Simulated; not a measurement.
# ZnGa15As16: the cost of one run

Computed with an electronic-structure code (DFT PBEsol, scalar-relativistic, plane waves, PAW, unless a step's input says otherwise).

14 further runs of the same task are left out: 1 that didn't finish, 13 set aside as unsound or not needed.

**1. Starting point**

Symmetry: F-43m, No. 216, cubic system. The conventional cell has a = 5.658 Å, b = 5.658 Å, c = 5.658 Å, α = 90.00°, β = 90.00°, γ = 90.00°. Ga (site symmetry -43m) has 4 As at 2.45 Å as nearest neighbours. As (site symmetry -43m) is surrounded by 4 Ga at 2.45 Å.

Coordinates:

```
CELL_PARAMETERS angstrom
0.00000 2.82898 2.82898
2.82898 0.00000 2.82898
2.82898 2.82898 0.00000
ATOMIC_POSITIONS crystal
Ga 0.00000 0.00000 0.00000
As 0.75000 0.75000 0.75000
```

It goes back to an entry of the Materials Project.

It is the result of an earlier relaxation at this level (volume 22.64 Å³/atom; gap on the mesh: 0.43 eV).

The host's static dielectric tensor, from an earlier linear-response run, has a mean of 15.83.

The perfect supercell (rows 1 -3 1; -3 1 1; 1 1 -3 in vectors of this cell) comes from an earlier run at this level (32 atoms, E(σ→0) -136909.7379 eV, gap 0.43 eV on its own mesh).

**2. The defect cell**

The atom at (0.250, 0.750, 0.000) of the supercell is replaced. A small random displacement (spread 0.06 Å) lets the symmetry of the site break.

**3. Relaxing the defect, charge 0**

Input file input.yaml:

```yaml
crystal:
  lattice:
    - [-5.603381592, 5.603381592, -5.603381592]
    - [5.603381592, -5.603381592, -5.603381592]
    - [-5.603381592, -5.603381592, 5.603381592]
  atoms:
    - { symbol: Zn, position: [0.2369454947, 0.7493190492, 0.000638254], spin: 0.2 }
    - { symbol: Ga, position: [0.0, 0.75, 0.25] }
    - { symbol: Ga, position: [0.75, 0.75, 0.5] }
    - { symbol: Ga, position: [0.5, 0.5, 0.0] }
    - { symbol: Ga, position: [0.5, 0.75, 0.75] }
    - { symbol: Ga, position: [0.25, 0.5, 0.25] }
    - { symbol: Ga, position: [0.0, 0.5, 0.5] }
    - { symbol: Ga, position: [0.75, 0.25, 0.0] }
    - { symbol: Ga, position: [0.75, 0.5, 0.75] }
    - { symbol: Ga, position: [0.5, 0.25, 0.25] }
    - { symbol: Ga, position: [0.25, 0.25, 0.5] }
    - { symbol: Ga, position: [0.0, 0.0, 0.0] }
    - { symbol: Ga, position: [0.0, 0.25, 0.75] }
    - { symbol: Ga, position: [0.75, 0.0, 0.25] }
    - { symbol: Ga, position: [0.5, 0.0, 0.5] }
    - { symbol: Ga, position: [0.25, 0.0, 0.75] }
    - { symbol: As, position: [0.517322345, 0.0041845009, 0.2550733264], spin: 0.2 }
    - { symbol: As, position: [0.25, 1.0, 0.5] }
    - { symbol: As, position: [1.0, 1.0, 0.75] }
    - { symbol: As, position: [0.75, 0.75, 0.25] }
    - { symbol: As, position: [0.75, 1.0, 1.0] }
    - { symbol: As, position: [0.5, 0.75, 0.5] }
    - { symbol: As, position: [0.2461696773, 0.7523502935, 0.7511159692], spin: 0.2 }
    - { symbol: As, position: [0.0, 0.5, 0.25] }
    - { symbol: As, position: [0.9820950456, 0.7506711979, 0.9878252278], spin: 0.2 }
    - { symbol: As, position: [0.75, 0.5, 0.5] }
    - { symbol: As, position: [0.5, 0.5, 0.75] }
    - { symbol: As, position: [0.25, 0.25, 0.25] }
    - { symbol: As, position: [0.2542930583, 0.5049641964, 0.0006162382], spin: 0.2 }
    - { symbol: As, position: [1.0, 0.25, 0.5] }
    - { symbol: As, position: [0.75, 0.25, 0.75] }
    - { symbol: As, position: [0.5, 0.25, 0.0] }
  host:
    lattice:
      - [0.0, 2.801690796, 2.801690796]
      - [2.801690796, 0.0, 2.801690796]
      - [2.801690796, 2.801690796, 0.0]
    atoms:
      - { symbol: Ga, position: [0.0, 0.0, 0.0] }
      - { symbol: As, position: [0.75, 0.75, 0.75] }
basis:
  ecutwfc: 420
  xc_grid: 2
kpoints:
  mp_grid: { grid: [3, 3, 3], shift: [0.0, 0.0, 0.0] }
hamiltonian:
  xc: lda
scf:
  occupations: { method: gaussian, width: 0.02 }
output:
  forces: true
  stress: false
  eigenvalues: true
  populations: true
  charged_corrections:
    defect_position: [0.25, 0.75, 0.0]
    epsilon: [[15.8256, 0.0, 0.0], [0.0, 15.8256, 0.0], [0.0, 0.0, 15.8256]]
  write_density: true
  write_potential: true
  elf: true
  volumetric_format: npy
magnetization:
  spin_polarized: true
relax:
  adjacent_minimum: "off"
  f_tol: 0.025
  max_steps: 45
```

Started as:

```
$ dft run input.yaml --threads 4 --pin off --max-ram 8192MiB --backend cpu --events-out ev --progress --plain --runs-dir out
```

What time and memory should one allow on 4 threads of Intel Xeon at 2.70GHz, shared host?

About 19 min, with a peak of 5.8 GiB.
